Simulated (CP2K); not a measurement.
**triplet C2H5ClSi: levels of theory compared**

Wanted: a comparison of 3 runs (UB3LYP/6-31G*, PM3, GFN1-xTB) of triplet C2H5ClSi. 

The results are computed with CP2K 2026.2.

1 further run of the same task is left out (set aside as unsound or not needed).

### 1 The system as given

C2H5ClSi has 9 atoms, charge 0, and is taken as a triplet. SMILES of the parent species: `ClC1C[SiH2]1`. The coordinates come from a PBE0-D4/def2-TZVP relaxation. That shape belongs to the parent species and isn't relaxed for this state.

Bond lengths: Cl1–C2 1.761 Å, C2–C3 1.532 Å, C2–Si4 1.855 Å, C3–Si4 1.853 Å, C2–H5 1.084 Å, C3–H6 1.086 Å, C3–H7 1.085 Å, Si4–H8 1.475 Å, Si4–H9 1.478 Å. Some angles: Cl1–C2–C3 117.2°, Cl1–C2–Si4 122.4°, C3–C2–Si4 65.5°, C2–C3–Si4 65.7°, C2–Si4–C3 48.8°, Cl1–C2–H5 110.3°, C3–C2–H5 115.4°, Si4–C2–H5 119.3°, C2–C3–H6 115.0°, C2–C3–H7 116.2°.

### 2 The energy at UB3LYP/6-31G(d) (spherical functions) (run 1)

job.inp

```
&force_eval
  method QUICKSTEP
  &dft
    basis_set_file_name ./6_31gs.basis
    potential_file_name POTENTIAL
    multiplicity 3
    spin_polarized T
    &qs
      method GAPW
      eps_default 1.0E-10
    &end qs
    &mgrid
      cutoff 280
      rel_cutoff 50
      ngrids 4
    &end mgrid
    &poisson
      periodic NONE
      poisson_solver MULTIPOLE
    &end poisson
    &scf
      scf_guess ATOMIC
      eps_scf 1.0E-07
      max_scf 150
      added_mos 5
      &diagonalization
        algorithm STANDARD
      &end diagonalization
      &mixing
        method DIRECT_P_MIXING
        alpha 0.4
      &end mixing
    &end scf
    &xc
      &xc_functional
        &hyb_gga_xc_b3lyp
        &end hyb_gga_xc_b3lyp
      &end xc_functional
      &hf
        fraction 0.2
        &screening
          eps_schwarz 1.0E-10
        &end screening
        &memory
          max_memory 1050
        &end memory
      &end hf
    &end xc
    &print
      &moments
        periodic F
        reference COM
        max_moment 1
      &end moments
      &mo ON
        energies T
        occupation_numbers T
        ndigits 6
        &each
          qs_scf 0
        &end each
        add_last NUMERIC
      &end mo
      &lowdin ON
      &end lowdin
      &hirshfeld OFF
      &end hirshfeld
      &mo_molden ON
        ndigits 8
      &end mo_molden
    &end print
  &end dft
  &subsys
    &cell
      abc 9.7 10.4 11.4
      periodic NONE
    &end cell
    &coord
      Cl    -0.610200    -0.416600    -2.254300
      C     -0.442600     0.373500    -0.689900
      C      0.930400     0.305100    -0.014300
      Si    -0.417500    -0.575100     0.903900
      H     -0.899600     1.356600    -0.714500
      H      1.659300    -0.322300    -0.518200
      H      1.345700     1.248900     0.324100
      H     -0.452800    -2.048100     0.838700
      H     -1.023900     0.031800     2.107300
    &end coord
    &topology
      &center_coordinates
      &end center_coordinates
    &end topology
    &kind Cl
      basis_set 6-31Gs
      potential ALL
      lebedev_grid 194
      radial_grid 100
    &end kind
    &kind C
      basis_set 6-31Gs
      potential ALL
      lebedev_grid 194
      radial_grid 100
    &end kind
    &kind Si
      basis_set 6-31Gs
      potential ALL
      lebedev_grid 194
      radial_grid 100
    &end kind
    &kind H
      basis_set 6-31Gs
      potential ALL
      lebedev_grid 194
      radial_grid 100
    &end kind
  &end subsys
&end force_eval
&global
  project_name job
  run_type ENERGY
  print_level MEDIUM
&end global
```

Launch:

```sh
$ OMP_NUM_THREADS=1 cp2k.psmp -i job.inp -o job.out
```

What it wrote:

```text
CP2K| version string:                                       CP2K version 2026.2
[...]
 GLOBAL| Method name                                                        CP2K
[...]
 GLOBAL| Run type                                                         ENERGY
[...]
 DFT| Spin unrestricted (spin-polarized) Kohn-Sham calculation               UKS
 DFT| Multiplicity                                                             3
[...]
 DFT| Charge                                                                   0
[...]
 FUNCTIONAL| HYB_GGA_XC_B3LYP:
[...]
 QS| Method:                                                                GAPW
[...]
 QS| Density cutoff [a.u.]:                                                140.0
[...]
 QS| Relative density cutoff [a.u.]:                                        25.0
[...]
                             - Atoms:                                          9
[...]
                             - Spherical basis functions:                     74
[...]
 Number of electrons:                                                         25
[...]
     1 P_Mix/Diag. 0.40E+00    6.3     0.55998892      -829.5834275891 -8.30E+02
[...]
    44 DIIS/Diag.  0.32E-07    2.3     0.00000004      -828.6760391484  0.00E+00
  *** SCF run converged in    44 steps ***
[...]
  Overlap energy of the core charge distribution:               0.00000315965302
  Self energy of the core charge distribution:               -389.78069667388621
  Core Hamiltonian energy:                                   -439.38741230015808
  Hartree energy:                                             106.97854239290913
  Exchange-correlation energy:                                -12.10511531285056
  Hartree-Fock Exchange energy:                               -12.00352800131121
[...]
  Ideal and single determinant S**2 :                    2.000000       2.005304
[...]
  Dipole moment [Debye]
    X=  0.1152401E+01 Y=  0.1762273E+01 Z= -0.1246142E+00  Total=      2.1093041
 ENERGY| Total FORCE_EVAL ( QS ) energy [hartree]           -828.676039148442669
[...]
```

Run time: 1.8 min. Hardware: 1 thread of Arm Neoverse V2, shared host; peak memory 0.81 GiB.

### 3 A single-point energy at PM3 (run 2)

qs.inp

```
&GLOBAL
    PROJECT qs
    RUN_TYPE ENERGY
    PRINT_LEVEL MEDIUM
&END GLOBAL

&FORCE_EVAL
    METHOD QUICKSTEP
    &DFT
        MULTIPLICITY 3
        UNRESTRICTED_KOHN_SHAM T
        &QS
            METHOD PM3
            EPS_DEFAULT 1.0E-10
            &SE
                &COULOMB
                    CUTOFF [angstrom] 50
                    RC_RANGE [angstrom] 0
                &END COULOMB
                &EXCHANGE
                    CUTOFF [angstrom] 50
                    RC_RANGE [angstrom] 0
                &END EXCHANGE
            &END SE
        &END QS
        &POISSON
            PERIODIC NONE
            POISSON_SOLVER ANALYTIC
        &END POISSON
        &SCF
            SCF_GUESS ATOMIC
            EPS_SCF 1.0E-07
            MAX_SCF 50
            &OT
                MINIMIZER DIIS
                PRECONDITIONER FULL_SINGLE_INVERSE
            &END OT
            &OUTER_SCF
                EPS_SCF 1.0E-07
                MAX_SCF 5
            &END OUTER_SCF
        &END SCF
        &PRINT
            &MOMENTS
                PERIODIC F
                REFERENCE COM
                MAX_MOMENT 1
            &END MOMENTS
            &MO_CUBES
                NLUMO 1
                NHOMO -1
                WRITE_CUBE F
            &END MO_CUBES
            &HIRSHFELD OFF
            &END HIRSHFELD
        &END PRINT
    &END DFT
    &SUBSYS
        &CELL
            ABC 14.7 15.4 16.4
            PERIODIC NONE
        &END CELL
        &COORD
            UNIT bohr
            Cl    -1.1531109    -0.7872599    -4.2600096
            C     -0.8363928     0.7058127    -1.3037221
            C      1.7582012     0.5765554    -0.0270231
            Si    -0.7889607    -1.0867815     1.7081234
            H     -1.6999976     2.5636025    -1.3502093
            H      3.1356226    -0.6090587    -0.9792561
            H      2.5430044     2.3600790     0.6124602
            H     -0.8556680    -3.8703481     1.5849133
            H     -1.9348906     0.0600933     3.9822199
        &END COORD
        &TOPOLOGY
            &CENTER_COORDINATES
            &END CENTER_COORDINATES
        &END TOPOLOGY
    &END SUBSYS
&END FORCE_EVAL
```

Launch:

```sh
$ OMP_NUM_THREADS=1 cp2k.psmp -i qs.inp -o qs.out
```

What it wrote:

```text
CP2K| version string:                                       CP2K version 2026.2
[...]
 GLOBAL| Method name                                                        CP2K
[...]
 GLOBAL| Run type                                                         ENERGY
[...]
                             - Atoms:                                          9
[...]
                             - Spherical basis functions:                     21
[...]
 Number of electrons:                                                         13
[...]
     1 OT DIIS     0.80E-01    0.0     0.21005328       -21.5398646446 -2.15E+01
[...]
     9 OT DIIS     0.80E-01    0.0     0.00000010       -25.7091934189 -1.68E-12
  *** SCF run converged in     9 steps ***
  Core-core repulsion energy [eV]:                           1300.99385931024244
  Core Hamiltonian energy [eV]:                             -1030.59255580877175
  Two-electron integral energy [eV]:                        -1939.96806853368662
  Electronic energy [eV]:                                   -2000.57659007561506
  Total energy [eV]:                                         -699.58273076537239
  Atomic reference energy [eV]:                               702.88472544144634
  Heat of formation [kcal/mol]:                                76.14581220129682
[...]
 SE_DIPOLE| Moment [Debye]         -1.30463826      -0.87903090      -0.07352779
 SE_DIPOLE| Derivative [a.u.]       0.00000000       0.00000000       0.00000000
 *** WARNING in qs_scf_post_se.F:140 :: Printing of MO cube files not ***
 *** implemented for Semi-Empirical method.                           ***
 ENERGY| Total FORCE_EVAL ( QS ) energy [hartree]            -25.709193418945333
[...]
```

Run time: 1.4 s. Hardware: 1 thread of Arm Neoverse V2, shared host.

### 4 A single-point energy at GFN1-xTB (run 3)

calc.inp

```
&GLOBAL
 PROJECT calc
 RUN_TYPE ENERGY
 PRINT_LEVEL MEDIUM
&END GLOBAL
&FORCE_EVAL
 METHOD Quickstep
 &DFT
  MULTIPLICITY 3
  UKS T
  &QS
   METHOD XTB
   EPS_DEFAULT 1.0E-10
   &XTB
    GFN_TYPE 1
    CHECK_ATOMIC_CHARGES F
   &END XTB
  &END QS
  &POISSON
   PERIODIC NONE
   POISSON_SOLVER ANALYTIC
  &END POISSON
  &SCF
   SCF_GUESS ATOMIC
   EPS_SCF 1.0E-07
   MAX_SCF 40
   &OT
    MINIMIZER DIIS
    PRECONDITIONER FULL_ALL
   &END OT
   &OUTER_SCF
    EPS_SCF 1.0E-07
    MAX_SCF 8
   &END OUTER_SCF
  &END SCF
  &PRINT
   &MOMENTS
    PERIODIC F
    REFERENCE COM
    MAX_MOMENT 1
   &END MOMENTS
   &MO_CUBES
    NLUMO 1
    NHOMO -1
    WRITE_CUBE F
   &END MO_CUBES
   &HIRSHFELD OFF
   &END HIRSHFELD
  &END PRINT
 &END DFT
 &SUBSYS
  &CELL
   ABC 14.7 15.4 16.4
   PERIODIC NONE
  &END CELL
  &COORD
   SCALED T
   Cl   0.43687755   0.49539935   0.36702439
   C    0.44827891   0.54670455   0.46241463
   C    0.54168027   0.54226299   0.50360976
   Si   0.44998639   0.48510714   0.55959756
   H    0.41719048   0.61054221   0.46091463
   H    0.59126531   0.50152273   0.47288415
   H    0.56993197   0.60354870   0.52424390
   H    0.44758503   0.38945779   0.55562195
   H    0.40873469   0.52451623   0.63297561
  &END COORD
 &END SUBSYS
&END FORCE_EVAL
```

Launch:

```sh
$ OMP_NUM_THREADS=1 cp2k.psmp -i calc.inp > calc.out 2>&1
```

What it wrote:

```text
CP2K| version string:                                       CP2K version 2026.2
[...]
 GLOBAL| Method name                                                        CP2K
[...]
 GLOBAL| Run type                                                         ENERGY
[...]
                             - Atoms:                                          9
[...]
                             - Spherical basis functions:                     36
[...]
 Number of electrons:                                                         13
[...]
     1 OT DIIS     0.15E+00    0.0     0.01114548       -12.7806034162 -1.28E+01
[...]
    15 OT DIIS     0.15E+00    0.0     0.00000008       -12.7902949452 -6.24E-12
  *** SCF run converged in    15 steps ***
[...]
 TB_DIPOLE| Moment [Debye]          0.50574373       0.92054667       0.32566628
 TB_DIPOLE| Derivative [a.u.]       0.00000000       0.00000000       0.00000000
[...]
 ENERGY| Total FORCE_EVAL ( QS ) energy [hartree]            -12.790294945220682
[...]
```

Run time: 0.46 s. Hardware: 1 thread of Arm Neoverse V2, shared host.

### 5 The series

```tsv
run	level	scheme	iteration cap	energy (Eh)	dipole moment (D)	HOMO energy (eV)	wall time
1	UB3LYP/6-31G* (spherical functions)	GAPW	150	-828.676039	2.11	-2.10	1.8 min
2	PM3	–	50	-25.709193	1.57	–	1.4 s
3	GFN1-xTB	–	40	-12.790295	1.10	-6.01	0.46 s
```

### 6 Summary of results

```
                                        quantity         value
                             run 3: total energy  -12.79029 Eh
run 3: dipole moment (from atomic charges alone)        1.10 D
       run 3: HOMO energy (highest over α and β)      -6.01 eV
                        run 3: dispersion energy  -8.10 kJ/mol
```

What this shows: The dipole moment (its size) runs from 1.10 D (GFN1-xTB) to 2.11 D (UB3LYP/6-31G*). The two ends differ in method and basis and Hamiltonian. Some of these are taken from atomic charges alone. Force-field and semi-empirical energies have zeros of their own, so their totals don't compare. All runs together took 1.8 min, the longest 1.8 min.
